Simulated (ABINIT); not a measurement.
# SiBF (Pmmm) in ABINIT: a series of runs

One crystal, SiBF, is run at these levels: PBEsol, r2SCAN; tasks: single point.

Program: ABINIT 10.8.3 (patched build). These are calculated values, not measurements. Logs are shortened: lines on timing, memory, paths and dates and some standing lists are left out, and cuts for length are marked. The log counts tension as positive stress, the text compression.

### 1 Starting point

The structure is orthorhombic, space group Pmmm (No. 47). Conventional cell: a = 2.436 Å, b = 3.359 Å, c = 4.759 Å, α = 90.00°, β = 90.00°, γ = 90.00°. Si (site symmetry mmm) has 2 F at 1.68 Å as nearest neighbours. Around B (site symmetry mmm) lie 2 F at 1.22 Å. F (site symmetry mmm) is surrounded by 2 B at 1.22 Å.

The cell was built by a generator and needn't be a form met in nature.

### 2 Single point, PBEsol

run.abi reads:

```
# Pseudopotentials
pp_dirpath "./"
pseudos "Si.GGA_PBE-dft.xml, B.GGA_PBE-dft.xml, F.GGA_PBE-dft.xml"

# Structure
acell 2.43558216 3.359338 4.75852691 Angstrom
rprim
     1.0000000000     0.0000000000     0.0000000000
     0.0000000000     1.0000000000     0.0000000000
     0.0000000000     0.0000000000     1.0000000000
ntypat 3
znucl 14 5 9
natom 3
typat 1 2 3
xcart
     0.0000000000     1.6796690000     0.0000000000
     1.2177910800     0.0000000000     0.0000000000
     0.0000000000     0.0000000000     0.0000000000 Angstrom
chkprim 0
chksymtnons 0
tolsym 1.0e-6

# Plane-wave basis
ecut 16.0
pawecutdg 32.0
pawxcdev 0
pawovlp -1

# k points
kptopt 1
ngkpt 8 6 4
nshiftk 1
shiftk 0.0 0.0 0.0

# Exchange and correlation
ixc -116133

# Bands and occupations
nband 11
occopt 3
tsmear 0.05 eV

# SCF cycle
nstep 100
tolvrs 1.0e-9

# Output
iomode 3
prtwf 0
prtden 0
prteig 0
prtebands 0
enunit 2
```

Potentials or basis: unnamed-code PAW PBE default generated set, frozen core.

Started as:

```
$ abinit run.abi > log 2>&1
```

run.abo:

```text
[... set-up lines left out ...]
 ETOT  1  -30.568765808898    -3.057E+01 2.911E-01 5.414E+00
 ETOT  2  -30.576739091444    -7.973E-03 3.603E-02 4.132E-01
 ETOT  3  -30.573723285113     3.016E-03 1.088E-02 9.293E-02
 ETOT  4  -30.573454801485     2.685E-04 4.886E-03 4.940E-03
 ETOT  5  -30.573484303944    -2.950E-05 2.323E-03 9.880E-04
 ETOT  6  -30.573500787184    -1.648E-05 3.364E-03 1.023E-04
 ETOT  7  -30.573504559394    -3.772E-06 7.530E-04 1.516E-05
 ETOT  8  -30.573505137405    -5.780E-07 1.082E-03 1.225E-06
 ETOT  9  -30.573505195540    -5.813E-08 4.328E-04 4.160E-08
 ETOT 10  -30.573505196666    -1.126E-09 7.719E-04 8.072E-09
 ETOT 11  -30.573505196920    -2.541E-10 5.445E-04 6.667E-10

 At SCF step   11       nres2   =  6.67E-10 < tolvrs=  1.00E-09 =>converged.

 Cartesian components of stress tensor (hartree/bohr^3)
  sigma(1 1)= -5.42731304E-03  sigma(3 2)=  0.00000000E+00
  sigma(2 2)= -4.96797917E-03  sigma(3 1)=  0.00000000E+00
  sigma(3 3)=  4.95076290E-05  sigma(2 1)=  0.00000000E+00

--- !ResultsGS
iteration_state: {dtset: 1, }
comment   : Summary of ground state results
lattice_vectors:
- [  4.6025832,   0.0000000,   0.0000000, ]
- [  0.0000000,   6.3482288,   0.0000000, ]
- [  0.0000000,   0.0000000,   8.9923126, ]
lattice_lengths: [   4.60258,    6.34823,    8.99231, ]
lattice_angles: [ 90.000,  90.000,  90.000, ] # degrees, (23, 13, 12)
lattice_volume:   2.6273965E+02
convergence: {deltae: -2.541E-10, res2:  6.667E-10, residm:  5.445E-04, diffor: null, }
etotal    :  -3.05735052E+01
entropy   :   0.00000000E+00
fermie    :   2.03641151E-01
cartesian_stress_tensor: # hartree/bohr^3
- [ -5.42731304E-03,   0.00000000E+00,   0.00000000E+00, ]
- [  0.00000000E+00,  -4.96797917E-03,   0.00000000E+00, ]
- [  0.00000000E+00,   0.00000000E+00,   4.95076290E-05, ]
pressure_GPa:   1.0146E+02
xred      :
- [  0.0000E+00,   5.0000E-01,   0.0000E+00, Si]
- [  5.0000E-01,   0.0000E+00,   0.0000E+00,  B]
- [  0.0000E+00,   0.0000E+00,   0.0000E+00,  F]
cartesian_forces: # hartree/bohr
- [ -0.00000000E+00,  -0.00000000E+00,  -0.00000000E+00, ]
- [ -0.00000000E+00,  -0.00000000E+00,  -0.00000000E+00, ]
- [ -0.00000000E+00,  -0.00000000E+00,  -0.00000000E+00, ]
force_length_stats: {min:   0.00000000E+00, max:   0.00000000E+00, mean:   0.00000000E+00, }
...

 Integrated electronic density in atomic spheres:
 ------------------------------------------------
 Atom  Sphere_radius  Integrated_density
    1        2.63806          5.57819644
    2        2.17696          7.18807279
    3        1.81225          7.54749812

================================================================================

 ----iterations are completed or convergence reached----

 Mean square residual over all n,k,spin=   26.495E-07; max=  54.451E-05
 reduced coordinates (array xred) for    3 atoms
       0.000000000000      0.500000000000      0.000000000000
       0.500000000000      0.000000000000      0.000000000000
       0.000000000000      0.000000000000      0.000000000000
 rms dE/dt=  0.0000E+00; max dE/dt=  0.0000E+00; dE/dt below (all hartree)
    1       0.000000000000      0.000000000000      0.000000000000
    2       0.000000000000      0.000000000000      0.000000000000
    3       0.000000000000      0.000000000000      0.000000000000

 cartesian coordinates (angstrom) at end:
    1      0.00000000000000     1.67966900000000     0.00000000000000
    2      1.21779108000000     0.00000000000000     0.00000000000000
    3      0.00000000000000     0.00000000000000     0.00000000000000

 cartesian forces (hartree/bohr) at end:
    1     -0.00000000000000    -0.00000000000000    -0.00000000000000
    2     -0.00000000000000    -0.00000000000000    -0.00000000000000
    3     -0.00000000000000    -0.00000000000000    -0.00000000000000
 frms,max,avg= 0.0000000E+00 0.0000000E+00   0.000E+00  0.000E+00  0.000E+00 h/b

 cartesian forces (eV/Angstrom) at end:
    1     -0.00000000000000    -0.00000000000000    -0.00000000000000
    2     -0.00000000000000    -0.00000000000000    -0.00000000000000
    3     -0.00000000000000    -0.00000000000000    -0.00000000000000
 frms,max,avg= 0.0000000E+00 0.0000000E+00   0.000E+00  0.000E+00  0.000E+00 e/A
 length scales=  4.602583239547  6.348228784355  8.992312622662 bohr
              =  2.435582160000  3.359338000000  4.758526910000 angstroms
 Fermi (or HOMO) energy (hartree) =   0.20364   Average Vxc (hartree)=  -0.33720
 Eigenvalues (hartree) for nkpt=  60  k points:
 kpt#   1, nband= 11, wtk=  0.00521, kpt=  0.0000  0.0000  0.0000 (reduced coord)
  -1.15066   -0.57994   -0.51152   -0.40773   -0.16950    0.13698    0.23275    0.25581
   0.35276    0.43091    0.44163
      occupation numbers for kpt#   1
   2.00000    2.00000    2.00000    2.00000    2.00000    2.00000    0.00000    0.00000
   0.00000    0.00000    0.00000
 prteigrs : prtvol=0 or 1, do not print more k-points.

 Fermi (or HOMO) energy (eV) =   5.54136   Average Vxc (eV)=  -9.17576
 Eigenvalues (   eV  ) for nkpt=  60  k points:
 kpt#   1, nband= 11, wtk=  0.00521, kpt=  0.0000  0.0000  0.0000 (reduced coord)
 -31.31108  -15.78097  -13.91910  -11.09481   -4.61222    3.72736    6.33350    6.96084
   9.59914   11.72554   12.01731
 prteigrs : prtvol=0 or 1, do not print more k-points.

--- !EnergyTerms
iteration_state     : {dtset: 1, }
comment             : Components of total free energy in Hartree
kinetic             :  1.21401698497483E+01
hartree             :  1.97059263067316E+01
xc                  : -6.27058972587604E+00
Ewald energy        : -8.72780853715276E+00
psp_core            :  7.85428467913215E-01
local_psp           : -5.07616074142305E+01
PAW spherical_terms :  2.55532485343135E+00
internal            : -3.05731561994348E+01
'-kT*entropy'       : -3.44778959442468E-04
total_energy        : -3.05735009783942E+01
total_energy_eV     : -8.31947344014963E+02
...

--- !EnergyTermsDC
iteration_state     : {dtset: 1, }
comment             : '"Double-counting" decomposition of free energy'
band_energy         : -4.85740735210853E+00
Ewald energy        : -8.72780853715276E+00
psp_core            :  7.85428467913215E-01
xc_dc               : -1.88720293723824E+01
PAW spherical_terms :  1.09865637577016E+00
internal            : -3.05731604179603E+01
'-kT*entropy'       : -3.44778959442468E-04
total_energy_dc     : -3.05735051969197E+01
total_energy_dc_eV  : -8.31947458806890E+02
...

--- !EnergyTermsWithPAWCore
iteration_state     : {dtset: 1, }
comment             : 'Components of total free energy, including PAW core contributions'
Total energy        : -4.12540578076772E+02
Total energy DC     : -4.12540582295297E+02
Total energy (eV)   : -1.12258010121873E+04
Total energy DC (eV): -1.12258011269792E+04
...

 Cartesian components of stress tensor (hartree/bohr^3)
  sigma(1 1)= -5.42731304E-03  sigma(3 2)=  0.00000000E+00
  sigma(2 2)= -4.96797917E-03  sigma(3 1)=  0.00000000E+00
  sigma(3 3)=  4.95076290E-05  sigma(2 1)=  0.00000000E+00

-Cartesian components of stress tensor (GPa)         [Pressure=  1.0146E+02 GPa]
- sigma(1 1)= -1.59677062E+02  sigma(3 2)=  0.00000000E+00
- sigma(2 2)= -1.46162993E+02  sigma(3 1)=  0.00000000E+00
- sigma(3 3)=  1.45656473E+00  sigma(2 1)=  0.00000000E+00

== END DATASET(S) ==============================================================
================================================================================

 -outvars: echo values of variables after computation  --------
            acell      4.6025832395E+00  6.3482287844E+00  8.9923126227E+00 Bohr
           etotal     -3.0573505197E+01
            fcart     -0.0000000000E+00 -0.0000000000E+00 -0.0000000000E+00
                      -0.0000000000E+00 -0.0000000000E+00 -0.0000000000E+00
                      -0.0000000000E+00 -0.0000000000E+00 -0.0000000000E+00
           strten     -5.4273130385E-03 -4.9679791655E-03  4.9507628965E-05
                       0.0000000000E+00  0.0000000000E+00  0.0000000000E+00
           xangst      0.0000000000E+00  1.6796690000E+00  0.0000000000E+00
                       1.2177910800E+00  0.0000000000E+00  0.0000000000E+00
                       0.0000000000E+00  0.0000000000E+00  0.0000000000E+00
             xred      0.0000000000E+00  5.0000000000E-01  0.0000000000E+00
                       5.0000000000E-01  0.0000000000E+00  0.0000000000E+00
                       0.0000000000E+00  0.0000000000E+00  0.0000000000E+00
 Calculation completed.
```

Run time: 73 s. Hardware: 1 thread of Intel Xeon Platinum 8259CL at 2.50GHz (Skylake/Cascade Lake), shared host; peak memory 0.22 GiB.

What came out:

```yaml
Free_energy: -831.9475 eV
Pressure: 101.5 GPa
Band_gap_on_the_k_mesh: none (metal or under the smearing width)
```

Stress tensor (GPa, compression positive):
```
159.68   0.00   0.00
  0.00 146.16   0.00
  0.00   0.00  -1.46
```

Levels at points of the mesh, in eV from the Fermi level:
```
           k point  band 3  band 4  band 5  band 6  band 7  band 8  band 9  band 10  band 11
(0.00, 0.00, 0.00)  -19.46  -16.64  -10.15   -1.81    0.79    1.42    4.06     6.18     6.48
(0.50, 0.00, 0.00)  -18.08  -15.16   -5.08   -4.16   -2.86   -2.37    3.11     6.59     7.54
(0.00, 0.50, 0.00)  -20.61  -16.50   -6.89   -2.78   -2.44    2.49    3.45     4.90     8.72
(0.50, 0.50, 0.00)  -18.76  -15.10   -8.79   -1.32    0.02    1.85    1.98     5.02     5.53
(0.00, 0.00, 0.50)  -19.46  -16.66  -10.02   -3.04    1.47    3.82    5.49     5.83     5.96
(0.50, 0.00, 0.50)  -18.08  -15.17   -5.01   -4.15   -2.66   -2.64    2.11     7.96     8.80
(0.00, 0.50, 0.50)  -20.60  -16.52   -6.78   -3.17   -2.44    1.26    5.70     8.25     8.48
(0.50, 0.50, 0.50)  -18.76  -15.10   -8.77   -1.51    0.29    1.44    2.07     4.21     6.06
```

Caveat: the atomic spheres overlap; the pressure on the cell as given is tens of GPa; the PAW data sets were made with another functional, which shifts forces and pressure a little; this functional lacks dispersion, which binds the layers, so the pressure and a relaxed spacing across them are unreliable.

### 3 Single point, r2SCAN

run.abi: that of step 2 with these lines changed.

```diff
@@ -2,6 +2,6 @@
 pp_dirpath "./"
-pseudos "Si.GGA_PBE-dft.xml, B.GGA_PBE-dft.xml, F.GGA_PBE-dft.xml"
+pseudos "Si.upf, B.upf, F.upf"
 
 # Structure
-acell 2.43558216 3.359338 4.75852691 Angstrom
+acell 4.6025832364 6.34822878 8.9923126166
 rprim
@@ -23,6 +23,3 @@
 # Plane-wave basis
-ecut 16.0
-pawecutdg 32.0
-pawxcdev 0
-pawovlp -1
+ecut 35.8
 
@@ -35,3 +32,6 @@
 # Exchange and correlation
-ixc -116133
+ixc -497498
+usekden 1
+nc_xccc_gspace 1
+boxcutmin 3.0
 
@@ -40,3 +40,3 @@
 occopt 3
-tsmear 0.05 eV
+tsmear 0.00183747
 
@@ -53 +53,2 @@
 enunit 2
+prtvol 2
```

Potentials or basis: unnamed-code NC PBE.

Started as:

```
$ abinit run.abi > log 2>&1
```

run.abo:

```text
[... set-up lines left out ...]
 ETOT  1  -31.836513116969    -3.184E+01 1.095E-01 4.829E+02
 ETOT  2  -31.877639011207    -4.113E-02 6.459E-03 4.117E+02
 ETOT  3  -31.907676461101    -3.004E-02 5.365E-02 7.544E+00
 ETOT  4  -31.907777413063    -1.010E-04 4.047E-03 5.557E-01
 ETOT  5  -31.907804611566    -2.720E-05 1.411E-03 1.019E-01
 ETOT  6  -31.907812282491    -7.671E-06 1.123E-03 1.079E-02
 ETOT  7  -31.907812633862    -3.514E-07 4.044E-04 1.067E-03
 ETOT  8  -31.907812653861    -2.000E-08 6.739E-04 1.990E-05
 ETOT  9  -31.907812654593    -7.323E-10 2.187E-04 5.703E-07
 ETOT 10  -31.907812654602    -9.056E-12 3.618E-04 6.724E-08
 ETOT 11  -31.907812654605    -2.579E-12 1.322E-04 5.070E-09
 ETOT 12  -31.907812654606    -8.775E-13 2.033E-04 2.597E-10

 At SCF step   12       vres2   =  2.60E-10 < tolvrs=  1.00E-09 =>converged.

Result for kinetic energy density :

--------------------------------------------------------------------------------
 Total kinetic energy density [Ha/Bohr^3]
)     Maximum=    2.5090E+01  at reduced coord.    0.0000    0.0000    0.0000
)     Minimum=    4.8927E-04  at reduced coord.    0.0250    0.0000    0.4800
   Integrated=    2.2740E+01
--------------------------------------------------------------------------------

 Cartesian components of stress tensor (hartree/bohr^3)
  sigma(1 1)= -5.32652311E-03  sigma(3 2)=  0.00000000E+00
  sigma(2 2)= -4.88366930E-03  sigma(3 1)=  0.00000000E+00
  sigma(3 3)=  3.20292305E-04  sigma(2 1)=  0.00000000E+00

--- !ResultsGS
iteration_state: {dtset: 1, }
comment   : Summary of ground state results
lattice_vectors:
- [  4.6025832,   0.0000000,   0.0000000, ]
- [  0.0000000,   6.3482288,   0.0000000, ]
- [  0.0000000,   0.0000000,   8.9923126, ]
lattice_lengths: [   4.60258,    6.34823,    8.99231, ]
lattice_angles: [ 90.000,  90.000,  90.000, ] # degrees, (23, 13, 12)
lattice_volume:   2.6273965E+02
convergence: {deltae: -8.775E-13, res2:  2.597E-10, residm:  2.033E-04, diffor: null, }
etotal    :  -3.19078127E+01
entropy   :   0.00000000E+00
fermie    :   2.23333967E-01
cartesian_stress_tensor: # hartree/bohr^3
- [ -5.32652311E-03,   0.00000000E+00,   0.00000000E+00, ]
[... 605 lines left out ...]
 kpt#   4, nband= 11, wtk=  0.01042, kpt=  0.3750  0.0000  0.0000 (reduced coord)
 -33.34088  -16.20525  -12.89941   -9.87824   -1.03091    2.65820    4.04254    4.97053
   9.34844   10.79533   15.61956
 kpt#   5, nband= 11, wtk=  0.00521, kpt=  0.5000  0.0000  0.0000 (reduced coord)
 -33.36058  -16.23983  -12.64963   -9.60895    0.62838    1.89448    2.97813    3.70689
   9.40922   13.02296   14.07700
 kpt#   6, nband= 11, wtk=  0.01042, kpt=  0.0000  0.1667  0.0000 (reduced coord)
 -33.19683  -15.92693  -14.45953  -11.11354   -4.14549    3.93942    6.07055    7.92783
[... 148 lines left out ...]
 kpt#  56, nband= 11, wtk=  0.00521, kpt=  0.0000  0.5000  0.5000 (reduced coord)
 -33.10737  -15.92220  -15.34169  -11.00854   -1.10938    2.70716    3.09561    7.50393
  12.29488   14.95509   15.07695
 kpt#  57, nband= 11, wtk=  0.01042, kpt=  0.1250  0.5000  0.5000 (reduced coord)
 -33.13198  -15.94550  -15.10899  -10.82620   -1.22138    3.08983    3.61679    7.29626
   9.91843   14.47829   15.29707
 kpt#  58, nband= 11, wtk=  0.01042, kpt=  0.2500  0.5000  0.5000 (reduced coord)
 -33.19086  -15.99178  -14.47820  -10.34671   -1.72994    4.22749    5.05615    6.45955
   7.49712   14.08163   14.95255
 kpt#  59, nband= 11, wtk=  0.01042, kpt=  0.3750  0.5000  0.5000 (reduced coord)
 -33.24937  -16.03873  -13.72166   -9.80386   -2.66519    5.24910    6.05076    6.49439
   6.98656   12.93898   13.55853
 kpt#  60, nband= 11, wtk=  0.00521, kpt=  0.5000  0.5000  0.5000 (reduced coord)
 -33.27351  -16.05642  -13.35468   -9.55638   -3.18939    4.67838    6.34183    7.68336
   8.18252   10.54408   12.54896
 Total charge density [el/Bohr^3]
)     Maximum=    1.7634E+00  at reduced coord.    0.0000    0.0000    0.9467
)Next maximum=    1.7634E+00  at reduced coord.    0.0000    0.0000    0.0533
)     Minimum=    1.2492E-03  at reduced coord.    0.0000    0.0000    0.4933
)Next minimum=    1.2492E-03  at reduced coord.    0.0000    0.0000    0.5067
   Integrated=    1.4000E+01

--- !EnergyTerms
iteration_state     : {dtset: 1, }
comment             : Components of total free energy in Hartree
kinetic             :  2.27399873062296E+01
hartree             :  1.98165669400264E+01
xc                  : -9.25084878369878E+00
Ewald energy        : -8.72780854280122E+00
psp_core            :  5.23728650962395E-01
local_psp           : -5.45598696100676E+01
non_local_psp       : -2.44922659737317E+00
internal            : -3.19074706367224E+01
'-kT*entropy'       : -3.42017883118464E-04
total_energy        : -3.19078126546055E+01
total_energy_eV     : -8.68255814408872E+02
band_energy         : -4.97210219286236E+00
...

 Cartesian components of stress tensor (hartree/bohr^3)
  sigma(1 1)= -5.32652311E-03  sigma(3 2)=  0.00000000E+00
  sigma(2 2)= -4.88366930E-03  sigma(3 1)=  0.00000000E+00
  sigma(3 3)=  3.20292305E-04  sigma(2 1)=  0.00000000E+00

-Cartesian components of stress tensor (GPa)         [Pressure=  9.6990E+01 GPa]
- sigma(1 1)= -1.56711720E+02  sigma(3 2)=  0.00000000E+00
- sigma(2 2)= -1.43682511E+02  sigma(3 1)=  0.00000000E+00
- sigma(3 3)=  9.42332495E+00  sigma(2 1)=  0.00000000E+00

== END DATASET(S) ==============================================================
================================================================================

 -outvars: echo values of variables after computation  --------
            acell      4.6025832364E+00  6.3482287800E+00  8.9923126166E+00 Bohr
           etotal     -3.1907812655E+01
            fcart     -0.0000000000E+00 -0.0000000000E+00 -0.0000000000E+00
                      -0.0000000000E+00 -0.0000000000E+00 -0.0000000000E+00
                      -0.0000000000E+00 -0.0000000000E+00 -0.0000000000E+00
           strten     -5.3265231104E-03 -4.8836693001E-03  3.2029230481E-04
                       0.0000000000E+00  0.0000000000E+00  0.0000000000E+00
           xangst      0.0000000000E+00  1.6796690000E+00  0.0000000000E+00
                       1.2177910792E+00  1.1522296812E-09  0.0000000000E+00
                       0.0000000000E+00  1.1522296812E-09  0.0000000000E+00
             xred      0.0000000000E+00  5.0000000034E-01  0.0000000000E+00
                       5.0000000000E-01  3.4299307838E-10  0.0000000000E+00
                       0.0000000000E+00  3.4299307838E-10  0.0000000000E+00
 Calculation completed.
```

It took 9.8 min on 1 thread of Intel Xeon Platinum 8259CL at 2.50GHz (Skylake/Cascade Lake), shared host; peak memory 0.15 GiB.

Results:

| Quantity | Value |
| --- | --- |
| Free energy | -868.2558 eV |
| Band gap on the k mesh | none (metal or under the smearing width) |
| All electrons inside the program's atomic spheres | Si 2.08; B 5.38; F 8.17 |

Caveat: the cutoff is too short for stress, so the log's stress isn't used; a meta-GGA on potentials with a model core is unreliable; the potentials were made for another functional, which shifts forces and pressure.
